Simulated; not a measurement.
# NaH2: from a guess to a relaxed structure, part 2 of 3

The task: take a trial cell of NaH2 to zero force and stress.

DFT PBE, scalar-relativistic, plane waves, PAW. The steps go on from the part before.

## 3. Full relaxation

input.yaml

```yaml
crystal:
  lattice:
    - [0.0, 3.26623691, 3.26623691]
    - [3.26623691, 0.0, 3.26623691]
    - [3.26623691, 3.26623691, 0.0]
  atoms:
    - { symbol: Na, position: [0.0, 0.0, 0.0] }
    - { symbol: Na, position: [0.25, 0.25, 0.25] }
    - { symbol: H, position: [0.625, 0.625, 0.625] }
    - { symbol: H, position: [0.125, 0.625, 0.625] }
    - { symbol: H, position: [0.625, 0.625, 0.125] }
    - { symbol: H, position: [0.625, 0.125, 0.625] }
basis:
  ecutwfc: 420
kpoints:
  mp_grid: { grid: [10, 10, 10] }
hamiltonian:
  xc: pbe
scf:
  occupations: { method: gaussian, width: 0.1 }
output:
  forces: true
  stress: true
  eigenvalues: true
relax:
  adjacent_minimum: "off"
  f_tol: 0.01
  max_steps: 80
  cell: { stress_tol: 0.05 }
```

Command:

```bash
> dft run input.yaml --threads 1 --pin off --max-ram 2048MiB --backend cpu --events-out ev --progress --plain --runs-dir out
```

Standard output:

```text
Warning: RAYON_NUM_THREADS=1 ignored (pool sized by the plan → 1); use --threads N
Engine: dft, aarch64-unknown-linux-gnu
Pseudopotentials: kind: paw
Pseudopotential: Na, paw, valence charge 9, recommended cutoff 420 eV (normal), Na.paw
Pseudopotential: H, paw, valence charge 1, recommended cutoff 420 eV (normal), H.paw
Functional definition: PBE
  parameter kappa = 0.804
  parameter beta = 0.06672455060314922
  exchange = pbe_x(kappa = kappa, mu = beta*pi^2/3)
  correlation = pbe_c(beta = beta)
Crystal: 6 atoms, lattice volume = 69.690 Å³
Basis set: ecut = 420 eV, 1363 PW (Γ), exchange–correlation on 64×64×64 points (8 copies of the dense FFT grid, shifted against one another)
Bands: 17, of which v1, the nominal top of the filled ones, is band 11 counted from 1 (10 counted from 0)
Symmetry: 48 space group operations
Space group: Fd-3m (ITA 227), of the structure as read, at distance tolerance 4.1e-5 Å
k-points: 47 of 1000
Non-local potential: Na, projectors of the file, l = 0: 3, l = 1: 2, l = 2: 1
Non-local potential: H, projectors of the file, l = 0: 2, l = 1: 1
PAW form: soft (Blöchl's): semilocal exchange-correlation on the pseudo side does not see the compensation charge
PAW one-centre angular grid: Na, 110 points (default); XC on 64 Gauss nodes
PAW one-centre angular grid: H, 110 points (default); XC on 64 Gauss nodes
Initial density: superposition of atomic densities (neutral atoms: chi_scale 0, normalization atom), corrected by the library's trained network
Initial wavefunctions: pseudopotential atomic-orbital guess
Functional: x = pbe(κ = 0.804, μ = 0.2195149727645171), c = pbe(β = 0.06672455060314922)
SCF iter   1: F=—  HF=-3031.388976 eV  |F-HF|=—  |Δ(HF+E_count)|=         —  Δρ=2.89e-3  dr2=1.24e-2  ethr=1.77e-3  ⟨swp⟩=5.1  Hψ=3627  notcnv=0  defer=38
preconditioner: auto → Kerker (q_TF=auto, 2.251 Å⁻¹)  [metal: Δε(μ)=0.010 eV  Ē_g=7.943 eV  σ=0.100 eV  W_gap=0.05  n_scr=14 (ndim 8)  ℏωp=10.9 eV  f_vac=0.000  D(μ)=3.34/eV (n_scr^D=26)]
SCF iter   2: F=—  HF=-3031.386829 eV  |F-HF|=—  |Δ(HF+E_count)|=   2.15e-3  Δρ=2.32e-3  dr2=8.58e-3  ethr=5.61e-5  ⟨swp⟩=1.0  Hψ=1175  notcnv=0  defer=44
SCF iter   3: F=—  HF=-3031.384966 eV  |F-HF|=—  |Δ(HF+E_count)|=   1.86e-3  Δρ=8.47e-4  dr2=1.36e-3  ethr=3.90e-5  ⟨swp⟩=1.3  Hψ=776  notcnv=0  defer=44
SCF iter   4: F=—  HF=-3031.384485 eV  |F-HF|=—  |Δ(HF+E_count)|=   4.81e-4  Δρ=7.61e-4  dr2=2.67e-4  ethr=6.18e-6  ⟨swp⟩=2.0  Hψ=883  notcnv=0  defer=44
SCF iter   5: F=—  HF=-3031.384667 eV  |F-HF|=—  |Δ(HF+E_count)|=   1.82e-4  Δρ=5.60e-4  dr2=3.18e-4  ethr=1.21e-6  ⟨swp⟩=3.0  Hψ=1234  notcnv=0  defer=44
SCF iter   6: F=—  HF=-3031.384579 eV  |F-HF|=—  |Δ(HF+E_count)|=   8.73e-5  Δρ=2.80e-4  dr2=7.87e-5  ethr=1.21e-6  ⟨swp⟩=1.0  Hψ=748  notcnv=0  defer=44
SCF iter   7: F=—  HF=-3031.384549 eV  |F-HF|=—  |Δ(HF+E_count)|=   3.08e-5  Δρ=6.52e-5  dr2=4.17e-6  ethr=3.58e-7  ⟨swp⟩=1.9  Hψ=850  notcnv=0  defer=44
SCF iter   8: F=-3031.384547 eV  HF=-3031.384547 eV  |F-HF|=4.03e-8  |Δ(HF+E_count)|=   1.58e-6  Δρ=8.26e-6  dr2=6.46e-8  ethr=4.55e-10  ⟨swp⟩=7.0  Hψ=3604  notcnv=0
SCF 1 converged in 8 iterations: F = -3031.384547 eV  dr2 = 6.46e-8
relax step   1: F+E_penalty+E_count = -3031.38454708 eV  Δ(F+E_penalty+E_count) = +0.000e0 eV  max|allowed force component| = 3.469e-18 eV/Å  Δτ_max = 0.0000 Å  P = -2.969 GPa  Ω = 69.690 Å³  (8 SCF iters, dr2 threshold 1.00e-7 eV, accepted)
Crystal: 6 atoms, lattice volume = 63.706 Å³
Basis set: ecut = 420 eV, 1243 PW (Γ), exchange–correlation on 64×64×64 points (8 copies of the dense FFT grid, shifted against one another)
Initial density: handed on by an earlier stage of this run
Initial wavefunctions: those handed on with the density
iter 1 solved again at ethr=1.38e-5 eV; its pass at ethr=3.10e-3 eV (dr2=3.04e-3 eV) is discarded
SCF iter   1: F=—  HF=-3031.470310 eV  |F-HF|=—  |Δ(HF+E_count)|=         —  Δρ=2.14e-3  dr2=3.06e-3  ethr=1.38e-5  ⟨swp⟩=1.2  Hψ=4589  notcnv=0
preconditioner: auto → Kerker (q_TF=auto, 2.285 Å⁻¹)  [metal: Δε(μ)=0.018 eV  Ē_g=8.487 eV  σ=0.100 eV  W_gap=0.10  n_scr=14 (ndim 8)  ℏωp=11.4 eV  f_vac=0.000  D(μ)=3.19/eV (n_scr^D=26)]
SCF iter   2: F=—  HF=-3031.469828 eV  |F-HF|=—  |Δ(HF+E_count)|=   4.82e-4  Δρ=1.30e-3  dr2=1.45e-3  ethr=1.38e-5  ⟨swp⟩=1.0  Hψ=799  notcnv=0
SCF iter   3: F=—  HF=-3031.469332 eV  |F-HF|=—  |Δ(HF+E_count)|=   4.96e-4  Δρ=2.40e-4  dr2=6.69e-5  ethr=6.59e-6  ⟨swp⟩=1.9  Hψ=893  notcnv=0
SCF iter   4: F=—  HF=-3031.469317 eV  |F-HF|=—  |Δ(HF+E_count)|=   1.53e-5  Δρ=1.45e-4  dr2=1.16e-5  ethr=3.04e-7  ⟨swp⟩=2.2  Hψ=1212  notcnv=0
iter 5 did not close the SCF: its close was put off for the readings that it lacked (scf_convergence_deferred on its scf_iter line)
SCF iter   5: F=-3031.469316 eV  HF=-3031.469316 eV  |F-HF|=1.61e-7  |Δ(HF+E_count)|=   1.11e-6  Δρ=2.26e-5  dr2=2.02e-7  ethr=5.30e-8  ⟨swp⟩=2.2  Hψ=935  notcnv=0
SCF iter   6: F=-3031.469316 eV  HF=-3031.469316 eV  |F-HF|=5.65e-9  |Δ(HF+E_count)|=   1.94e-7  Δρ=3.20e-6  dr2=4.61e-9  ethr=9.20e-10  ⟨swp⟩=2.0  Hψ=2692  notcnv=0
SCF 2 converged in 6 iterations: F = -3031.469316 eV  dr2 = 4.61e-9
relax step   2: F+E_penalty+E_count = -3031.46931615 eV  Δ(F+E_penalty+E_count) = -8.477e-2 eV  max|allowed force component| = 1.079e-17 eV/Å  Δτ_max = 0.0000 Å  P = -1.236 GPa  Ω = 63.706 Å³  energy of the carried Pulay correction = +3.744e-3 eV  (6 SCF iters, dr2 threshold 6.00e-7 eV, accepted)
Crystal: 6 atoms, lattice volume = 60.033 Å³
Basis set: ecut = 420 eV, 1211 PW (Γ), exchange–correlation on 64×64×64 points (8 copies of the dense FFT grid, shifted against one another)
iter 1 solved again at ethr=8.66e-6 eV; its pass at ethr=3.10e-3 eV (dr2=1.91e-3 eV) is discarded
SCF iter   1: F=—  HF=-3031.484011 eV  |F-HF|=—  |Δ(HF+E_count)|=         —  Δρ=1.70e-3  dr2=1.91e-3  ethr=8.66e-6  ⟨swp⟩=1.1  Hψ=4571  notcnv=0
preconditioner: auto → Kerker (q_TF=auto, 2.308 Å⁻¹)  [metal: Δε(μ)=0.016 eV  Ē_g=8.817 eV  σ=0.100 eV  W_gap=0.09  n_scr=14 (ndim 8)  ℏωp=11.7 eV  f_vac=0.000  D(μ)=3.04/eV (n_scr^D=26)]
SCF iter   2: F=—  HF=-3031.483673 eV  |F-HF|=—  |Δ(HF+E_count)|=   3.37e-4  Δρ=1.04e-3  dr2=9.21e-4  ethr=8.66e-6  ⟨swp⟩=1.0  Hψ=799  notcnv=0
SCF iter   3: F=—  HF=-3031.483333 eV  |F-HF|=—  |Δ(HF+E_count)|=   3.41e-4  Δρ=2.01e-4  dr2=4.09e-5  ethr=4.19e-6  ⟨swp⟩=1.9  Hψ=899  notcnv=0
SCF iter   4: F=—  HF=-3031.483328 eV  |F-HF|=—  |Δ(HF+E_count)|=   5.18e-6  Δρ=1.19e-4  dr2=7.09e-6  ethr=1.86e-7  ⟨swp⟩=2.1  Hψ=1211  notcnv=0
iter 5 did not close the SCF: its close was put off for the readings that it lacked (scf_convergence_deferred on its scf_iter line)
SCF iter   5: F=-3031.483327 eV  HF=-3031.483327 eV  |F-HF|=9.13e-8  |Δ(HF+E_count)|=   4.76e-7  Δρ=1.70e-5  dr2=1.02e-7  ethr=3.22e-8  ⟨swp⟩=2.2  Hψ=933  notcnv=0
SCF iter   6: F=-3031.483327 eV  HF=-3031.483327 eV  |F-HF|=3.37e-9  |Δ(HF+E_count)|=   1.07e-7  Δρ=2.58e-6  dr2=2.73e-9  ethr=4.62e-10  ⟨swp⟩=2.0  Hψ=2673  notcnv=0
SCF 3 converged in 6 iterations: F = -3031.483327 eV  dr2 = 2.73e-9
relax step   3: F+E_penalty+E_count = -3031.48332729 eV  Δ(F+E_penalty+E_count) = -1.401e-2 eV  max|allowed force component| = 1.850e-17 eV/Å  Δτ_max = 0.0000 Å  P = +0.303 GPa  Ω = 60.033 Å³  energy of the carried Pulay correction = +6.213e-3 eV  (6 SCF iters, dr2 threshold 6.00e-7 eV, accepted)
Crystal: 6 atoms, lattice volume = 60.722 Å³
iter 1 solved again at ethr=3.56e-7 eV; its pass at ethr=3.10e-3 eV (dr2=7.83e-5 eV) is discarded
SCF iter   1: F=—  HF=-3031.483483 eV  |F-HF|=—  |Δ(HF+E_count)|=         —  Δρ=3.49e-4  dr2=8.42e-5  ethr=3.56e-7  ⟨swp⟩=2.1  Hψ=4381  notcnv=0
preconditioner: auto → Kerker (q_TF=auto, 2.304 Å⁻¹)  [metal: Δε(μ)=0.016 eV  Ē_g=8.733 eV  σ=0.100 eV  W_gap=0.09  n_scr=14 (ndim 8)  ℏωp=11.7 eV  f_vac=0.000  D(μ)=3.03/eV (n_scr^D=26)]
SCF iter   2: F=—  HF=-3031.483470 eV  |F-HF|=—  |Δ(HF+E_count)|=   1.36e-5  Δρ=2.14e-4  dr2=4.04e-5  ethr=3.56e-7  ⟨swp⟩=1.0  Hψ=799  notcnv=0
SCF iter   3: F=—  HF=-3031.483455 eV  |F-HF|=—  |Δ(HF+E_count)|=   1.49e-5  Δρ=4.15e-5  dr2=1.94e-6  ethr=1.84e-7  ⟨swp⟩=1.9  Hψ=895  notcnv=0
SCF iter   4: F=—  HF=-3031.483454 eV  |F-HF|=—  |Δ(HF+E_count)|=   5.37e-7  Δρ=2.64e-5  dr2=3.64e-7  ethr=8.80e-9  ⟨swp⟩=2.1  Hψ=1282  notcnv=0
iter 5 did not close the SCF: its close was put off for the readings that it lacked (scf_convergence_deferred on its scf_iter line)
SCF iter   5: F=-3031.483454 eV  HF=-3031.483454 eV  |F-HF|=5.56e-9  |Δ(HF+E_count)|=   2.36e-8  Δρ=3.54e-6  dr2=4.50e-9  ethr=1.65e-9  ⟨swp⟩=1.8  Hψ=871  notcnv=0
SCF iter   6: F=-3031.483454 eV  HF=-3031.483454 eV  |F-HF|=1.56e-10  |Δ(HF+E_count)|=   5.58e-9  Δρ=5.39e-7  dr2=1.05e-10  ethr=2.05e-11  ⟨swp⟩=2.0  Hψ=2028  notcnv=0
SCF 4 converged in 6 iterations: F = -3031.483454 eV  dr2 = 1.05e-10
relax step   4: F+E_penalty+E_count = -3031.48345423 eV  Δ(F+E_penalty+E_count) = -1.269e-4 eV  max|allowed force component| = 3.200e-17 eV/Å  Δτ_max = 0.0000 Å  P = -0.021 GPa  Ω = 60.722 Å³  energy of the carried Pulay correction = +5.739e-3 eV  (6 SCF iters, dr2 threshold 2.29e-7 eV, accepted)
Basis set: ecut = 420 eV, 1243 PW (Γ), exchange–correlation on 60×60×60 points (8 copies of the dense FFT grid, shifted against one another)
Initial wavefunctions: pseudopotential atomic-orbital guess (no wavefunctions were taken with the density)
iter 1 solved again at ethr=8.42e-8 eV; its pass at ethr=3.10e-3 eV (dr2=1.85e-5 eV) is discarded
SCF iter   1: F=—  HF=-3031.479080 eV  |F-HF|=—  |Δ(HF+E_count)|=         —  Δρ=2.69e-4  dr2=4.67e-6  ethr=8.42e-8  ⟨swp⟩=3.0  Hψ=5563  notcnv=0
preconditioner: auto → Kerker (q_TF=auto, 2.304 Å⁻¹)  [metal: Δε(μ)=0.016 eV  Ē_g=8.736 eV  σ=0.100 eV  W_gap=0.09  n_scr=14 (ndim 8)  ℏωp=11.7 eV  f_vac=0.000  D(μ)=3.04/eV (n_scr^D=26)]
SCF iter   2: F=—  HF=-3031.479106 eV  |F-HF|=—  |Δ(HF+E_count)|=   2.62e-5  Δρ=1.42e-4  dr2=1.33e-6  ethr=2.12e-8  ⟨swp⟩=2.0  Hψ=934  notcnv=0
SCF iter   3: F=—  HF=-3031.479118 eV  |F-HF|=—  |Δ(HF+E_count)|=   1.21e-5  Δρ=9.05e-6  dr2=1.62e-8  ethr=6.04e-9  ⟨swp⟩=2.0  Hψ=953  notcnv=0
SCF iter   4: F=—  HF=-3031.479118 eV  |F-HF|=—  |Δ(HF+E_count)|=   2.71e-8  Δρ=1.94e-6  dr2=2.36e-9  ethr=7.35e-11  ⟨swp⟩=2.0  Hψ=1212  notcnv=0
SCF iter   5: F=—  HF=-3031.479118 eV  |F-HF|=—  |Δ(HF+E_count)|=  8.86e-10  Δρ=3.57e-7  dr2=1.28e-10  ethr=1.07e-11  ⟨swp⟩=1.9  Hψ=930  notcnv=0
SCF iter   6: F=-3031.479118 eV  HF=-3031.479118 eV  |F-HF|=4.55e-13  |Δ(HF+E_count)|=  2.77e-11  Δρ=1.29e-7  dr2=1.36e-11  ethr=1.00e-12  ⟨swp⟩=3.9  Hψ=2149  notcnv=0
SCF 5 converged in 6 iterations: F = -3031.479118 eV  dr2 = 1.36e-11
relax step   5: F+E_penalty+E_count = -3031.47911839 eV  Δ(F+E_penalty+E_count) = +4.336e-3 eV  max|allowed force component| = 3.547e-17 eV/Å  Δτ_max = 0.0000 Å  P = -0.072 GPa  Ω = 60.722 Å³  stress off target by 7.23e-2 GPa  SCF on the basis re-selected at this cell (its energy is not comparable with the rows above)  (6 SCF iters)
basis re-selected at this cell: Δ(F+E_penalty+E_count) = +4.336e-3 eV, ΔP = -0.052 GPa vs the last step (what re-selecting the basis moved, of the pressure what is left beyond the Pulay correction that the steps carried, after the strain that the cell walked since its last selection, with what the two solves' SCF thresholds leave and, on support functions, any second-order correction that the steps lacked; it is no measure of the basis error at this ecutwfc). The dense FFT grid was sized anew with the basis: this SCF ran on 30×30×30 points, the steps before it on 32×32×32, so part of this shift can come from that change (see relax.cell in the input reference). This SCF's stress stands 7.23e-2 GPa from its target on what of the cell is left free (relax.cell.stress_tol is 5.00e-2 GPa) and its largest allowed force component is 3.55e-17 eV/Å (relax.f_tol is 1.00e-2 eV/Å): not within both, so this SCF does not close the relaxation
Crystal: 6 atoms, lattice volume = 60.571 Å³
iter 1 solved again at ethr=1.65e-8 eV; its pass at ethr=3.10e-3 eV (dr2=3.62e-6 eV) is discarded
SCF iter   1: F=—  HF=-3031.479264 eV  |F-HF|=—  |Δ(HF+E_count)|=         —  Δρ=7.54e-5  dr2=3.88e-6  ethr=1.65e-8  ⟨swp⟩=2.2  Hψ=4244  notcnv=0
preconditioner: auto → Kerker (q_TF=auto, 2.305 Å⁻¹)  [metal: Δε(μ)=0.016 eV  Ē_g=8.751 eV  σ=0.100 eV  W_gap=0.09  n_scr=14 (ndim 8)  ℏωp=11.7 eV  f_vac=0.000  D(μ)=3.03/eV (n_scr^D=26)]
SCF iter   2: F=—  HF=-3031.479257 eV  |F-HF|=—  |Δ(HF+E_count)|=   7.35e-6  Δρ=4.66e-5  dr2=1.88e-6  ethr=1.65e-8  ⟨swp⟩=1.0  Hψ=799  notcnv=0
SCF iter   3: F=—  HF=-3031.479256 eV  |F-HF|=—  |Δ(HF+E_count)|=   6.99e-7  Δρ=9.03e-6  dr2=8.44e-8  ethr=8.53e-9  ⟨swp⟩=1.9  Hψ=898  notcnv=0
SCF iter   4: F=—  HF=-3031.479256 eV  |F-HF|=—  |Δ(HF+E_count)|=   2.09e-8  Δρ=5.51e-6  dr2=1.55e-8  ethr=3.84e-10  ⟨swp⟩=2.0  Hψ=1264  notcnv=0
iter 5 did not close the SCF: its close was put off for the readings that it lacked (scf_convergence_deferred on its scf_iter line)
SCF iter   5: F=-3031.479256 eV  HF=-3031.479256 eV  |F-HF|=2.26e-10  |Δ(HF+E_count)|=   1.21e-9  Δρ=7.38e-7  dr2=2.00e-10  ethr=7.06e-11  ⟨swp⟩=1.9  Hψ=887  notcnv=0
SCF iter   6: F=-3031.479256 eV  HF=-3031.479256 eV  |F-HF|=8.19e-12  |Δ(HF+E_count)|=  2.45e-10  Δρ=1.14e-7  dr2=5.15e-12  ethr=1.00e-12  ⟨swp⟩=1.0  Hψ=1924  notcnv=0
SCF 6 converged in 6 iterations: F = -3031.479256 eV  dr2 = 5.15e-12
relax step   6: F+E_penalty+E_count = -3031.47925605 eV  Δ(F+E_penalty+E_count) = -1.377e-4 eV  max|allowed force component| = 2.159e-17 eV/Å  Δτ_max = 0.0000 Å  P = -0.003 GPa  Ω = 60.571 Å³  energy of the carried Pulay correction = +1.021e-4 eV  (6 SCF iters, dr2 threshold 1.31e-8 eV, accepted)
iter 1 solved again at ethr=8.42e-8 eV; its pass at ethr=3.10e-3 eV (dr2=1.85e-5 eV) is discarded
SCF iter   1: F=—  HF=-3031.479151 eV  |F-HF|=—  |Δ(HF+E_count)|=         —  Δρ=5.91e-6  dr2=2.51e-9  ethr=8.42e-8  ⟨swp⟩=3.0  Hψ=5557  notcnv=0
eigensolver tolerance schedule: the retry pair's looser diagonalisation over-reported the residual by 7378.87 of it (diagonalisation noise at 0.25 of the residual, at the tolerance the schedule requests for it); recorded, not acted on — ethr = c·dr2/N_el stays at c = 1.0e-1
preconditioner: auto → Kerker (q_TF=auto, 2.305 Å⁻¹)  [metal: Δε(μ)=0.016 eV  Ē_g=8.750 eV  σ=0.100 eV  W_gap=0.09  n_scr=14 (ndim 8)  ℏωp=11.7 eV  f_vac=0.000  D(μ)=3.03/eV (n_scr^D=26)]
SCF iter   2: F=—  HF=-3031.479148 eV  |F-HF|=—  |Δ(HF+E_count)|=   2.71e-6  Δρ=3.24e-6  dr2=7.58e-10  ethr=1.14e-11  ⟨swp⟩=3.0  Hψ=1720  notcnv=0
iter 3 did not close the SCF: its close was put off for the readings that it lacked (scf_convergence_deferred on its scf_iter line)
SCF iter   3: F=-3031.479148 eV  HF=-3031.479148 eV  |F-HF|=7.09e-11  |Δ(HF+E_count)|=   7.14e-9  Δρ=4.95e-7  dr2=5.15e-11  ethr=3.45e-12  ⟨swp⟩=2.0  Hψ=1231  notcnv=0
iter 4 did not close the SCF: its close was put off for the readings that it lacked (scf_convergence_deferred on its scf_iter line)
SCF iter   4: F=-3031.479148 eV  HF=-3031.479148 eV  |F-HF|=6.37e-12  |Δ(HF+E_count)|=  3.14e-11  Δρ=1.84e-7  dr2=8.51e-12  ethr=1.00e-12  ⟨swp⟩=2.0  Hψ=1164  notcnv=0
iter 5 did not close the SCF: its close was put off for the readings that it lacked (scf_convergence_deferred on its scf_iter line)
SCF iter   5: F=-3031.479148 eV  HF=-3031.479148 eV  |F-HF|=4.55e-13  |Δ(HF+E_count)|=  1.82e-12  Δρ=4.82e-8  dr2=9.87e-13  ethr=1.00e-12  ⟨swp⟩=1.0  Hψ=799  notcnv=0
iter 6 did not close the SCF: its close was put off for the readings that it lacked (scf_convergence_deferred on its scf_iter line)
SCF iter   6: F=-3031.479148 eV  HF=-3031.479148 eV  |F-HF|=9.09e-13  |Δ(HF+E_count)|=  1.36e-12  Δρ=6.76e-9  dr2=3.94e-14  ethr=1.00e-12  ⟨swp⟩=1.0  Hψ=799  notcnv=0
SCF iter   7: F=-3031.479148 eV  HF=-3031.479148 eV  |F-HF|=4.55e-13  |Δ(HF+E_count)|=    0.00e0  Δρ=3.01e-9  dr2=3.09e-15  ethr=1.00e-12  ⟨swp⟩=1.0  Hψ=1786  notcnv=0
SCF 7 converged in 7 iterations: F = -3031.479148 eV  dr2 = 3.09e-15
relax step   7: F+E_penalty+E_count = -3031.47914793 eV  Δ(F+E_penalty+E_count) = +1.081e-4 eV  max|allowed force component| = 2.274e-17 eV/Å  Δτ_max = 0.0000 Å  P = -0.004 GPa  Ω = 60.571 Å³  stress off target by 3.63e-3 GPa  SCF on the basis re-selected at this cell (its energy is not comparable with the rows above)  (7 SCF iters)
basis re-selected at this cell: Δ(F+E_penalty+E_count) = +1.081e-4 eV, ΔP = -0.001 GPa vs the last step (what re-selecting the basis moved, of the pressure what is left beyond the Pulay correction that the steps carried, after the strain that the cell walked since its last selection, with what the two solves' SCF thresholds leave and, on support functions, any second-order correction that the steps lacked; it is no measure of the basis error at this ecutwfc). This SCF's stress stands 3.63e-3 GPa from its target on what of the cell is left free (relax.cell.stress_tol is 5.00e-2 GPa) and its largest allowed force component is 2.27e-17 eV/Å (relax.f_tol is 1.00e-2 eV/Å): within both
SCF converged after 7 iterations
Free energy (F): -3031.479148 eV
Harris-Foulkes:  -3031.479148 eV  (|F-HF|=4.55e-13)
Internal energy: -3031.463986 eV  (E = F + TS)
E sigma→0 (E₀):  -3031.471567 eV
Entropy (-TS):   -0.015162 eV (-2.527 meV/atom)
Fermi energy:    2.263434 eV
--- Per-component energies (eV) ---
  E_band       = -461.634062
  E_kinetic    = 289.668085
  E_local      = -2721.610210  (includes V_loc(G=0)·N_el)
  E_nonlocal   = 235.383522
  E_hartree    = 979.559052
  E_xc         = -110.988005
  E_vxc        = -142.961109  (∫ρ·V_xc dr)
  E_paw        = -527.695722  (= ΣΔE_a)
  E_vpaw       = -81.228672  (= ΣTr[D̂ρ^β])
  E_aug_tail   = -0.003782  (compensation charges beyond the density's cutoff)
  E_ewald      = -1175.776927
  E_smearing   = -0.015162  (= −TS)
  E_closure    = -0.000000  (closes the sum)
  Σ components = -3031.479148   (vs F -3031.479148, Δ=0.00e0)
--- Forces (eV/Å), atoms counted from 1 ---
  atom   1  Na    -0.00000000     0.00000000     0.00000000
  atom   2  Na     0.00000000    -0.00000000    -0.00000000
  atom   3  H      0.00000000    -0.00000000    -0.00000000
  atom   4  H      0.00000000    -0.00000000     0.00000000
  atom   5  H      0.00000000    -0.00000000    -0.00000000
  atom   6  H      0.00000000    -0.00000000    -0.00000000
  max |Σ_I F_I| component: 1.19e-17 eV/Å
--- Stress (GPa, compression-positive) ---
       -0.003629       0.000000       0.000000
        0.000000      -0.003629      -0.000000
       -0.000000      -0.000000      -0.003629
  P = ⅓ Tr σ = -0.0036 GPa (-0.036 kbar)
--- Band table (eV; the first three rows and the last of 47) ---
  k-point 0: bands = ["-49.8247", "-49.7519", "-21.7961", "-21.7961", "-21.7961", "-21.6296", "-21.6296", "-21.6296", "-4.4662", "3.0473", "3.0473", "3.0473", "9.0692", "9.0692", "9.0692", "9.2250", "10.3496"]
  k-point 1: bands = ["-49.8234", "-49.7532", "-21.7986", "-21.7986", "-21.7970", "-21.6302", "-21.6273", "-21.6273", "-4.3641", "2.6802", "3.0058", "3.0058", "8.0902", "9.1882", "9.1882", "10.4109", "10.7471"]
  k-point 2: bands = ["-49.8196", "-49.7569", "-21.8048", "-21.8048", "-21.7998", "-21.6311", "-21.6215", "-21.6215", "-4.0654", "1.7840", "2.9028", "2.9028", "7.3932", "9.3128", "9.3128", "10.7266", "10.7266"]
  k-point 46: bands = ["-49.7882", "-49.7882", "-21.8458", "-21.8458", "-21.7176", "-21.7176", "-21.5869", "-21.5869", "-1.3596", "-1.3596", "1.6197", "1.6197", "7.2371", "7.2371", "10.2548", "10.2548", "14.2443"]
--- Relaxed structure (5 steps of the walk, 5 accepted, 2 SCFs on fresh bases) ---
  F+E_penalty+E_count = -3031.47914793 eV   max|allowed force component| = 2.274e-17 eV/Å   (the final SCF, on the basis selected at the relaxed cell)
  cell:  # Å, volume = 60.5706 Å³
    - [2.7546855002484127e-34, 3.1170515331858546, 3.1170515331858546]
    - [3.1170515331858546, -3.1766459967225783e-34, 3.1170515331858546]
    - [3.1170515331858546, 3.1170515331858546, -8.041133989413351e-35]
  atoms:
    - { symbol: Na, position: [-1.3917764934877154e-34, 6.997590911265179e-35, 1.2633028485227297e-34] }
    - { symbol: Na, position: [0.25, 0.25, 0.25] }
    - { symbol: H, position: [0.625, 0.625, 0.625] }
    - { symbol: H, position: [0.125, 0.625, 0.625] }
    - { symbol: H, position: [0.625, 0.625, 0.125] }
    - { symbol: H, position: [0.625, 0.125, 0.625] }
```

Run time: 21 s. Hardware: 1 thread of Arm Neoverse V1, shared host; peak memory 0.34 GiB.

Relaxation path:

```csv
step,E - E(step 1) (eV/cell),largest force component (eV/Å),pressure (GPa),volume (Å³)
1,0.0000,0.0000,-2.97,69.69
2,-0.0848,0.0000,-1.24,63.71
3,-0.0988,0.0000,0.30,60.03
4,-0.0989,0.0000,-0.02,60.72
5,-0.0946,0.0000,-0.07,60.72
6,-0.0947,0.0000,0.00,60.57
7,-0.0946,0.0000,0.00,60.57
```

Step 1 is the start. Steps 5, 7 each repeat the geometry before them on a plane-wave basis chosen anew, so the energy can jump there without any move.

Lengths and angles in the start's conventional setting:

|  | before | after | change |
| --- | --- | --- | --- |
| a (Å) | 6.532 | 6.234 | -4.6 % |
| b (Å) | 6.532 | 6.234 | -4.6 % |
| c (Å) | 6.532 | 6.234 | -4.6 % |
| volume (Å³/atom) | 11.62 | 10.10 | -13.1 % |
| shortest distance (Å) | 2.310 | 2.204 | -4.6 % |
| space group (0.01 Å) | Fd-3m | Fd-3m | same |

The run keeps the 48 symmetry operations of the start, so it could not have lowered the symmetry.

(Continued in part 3 of 3.)
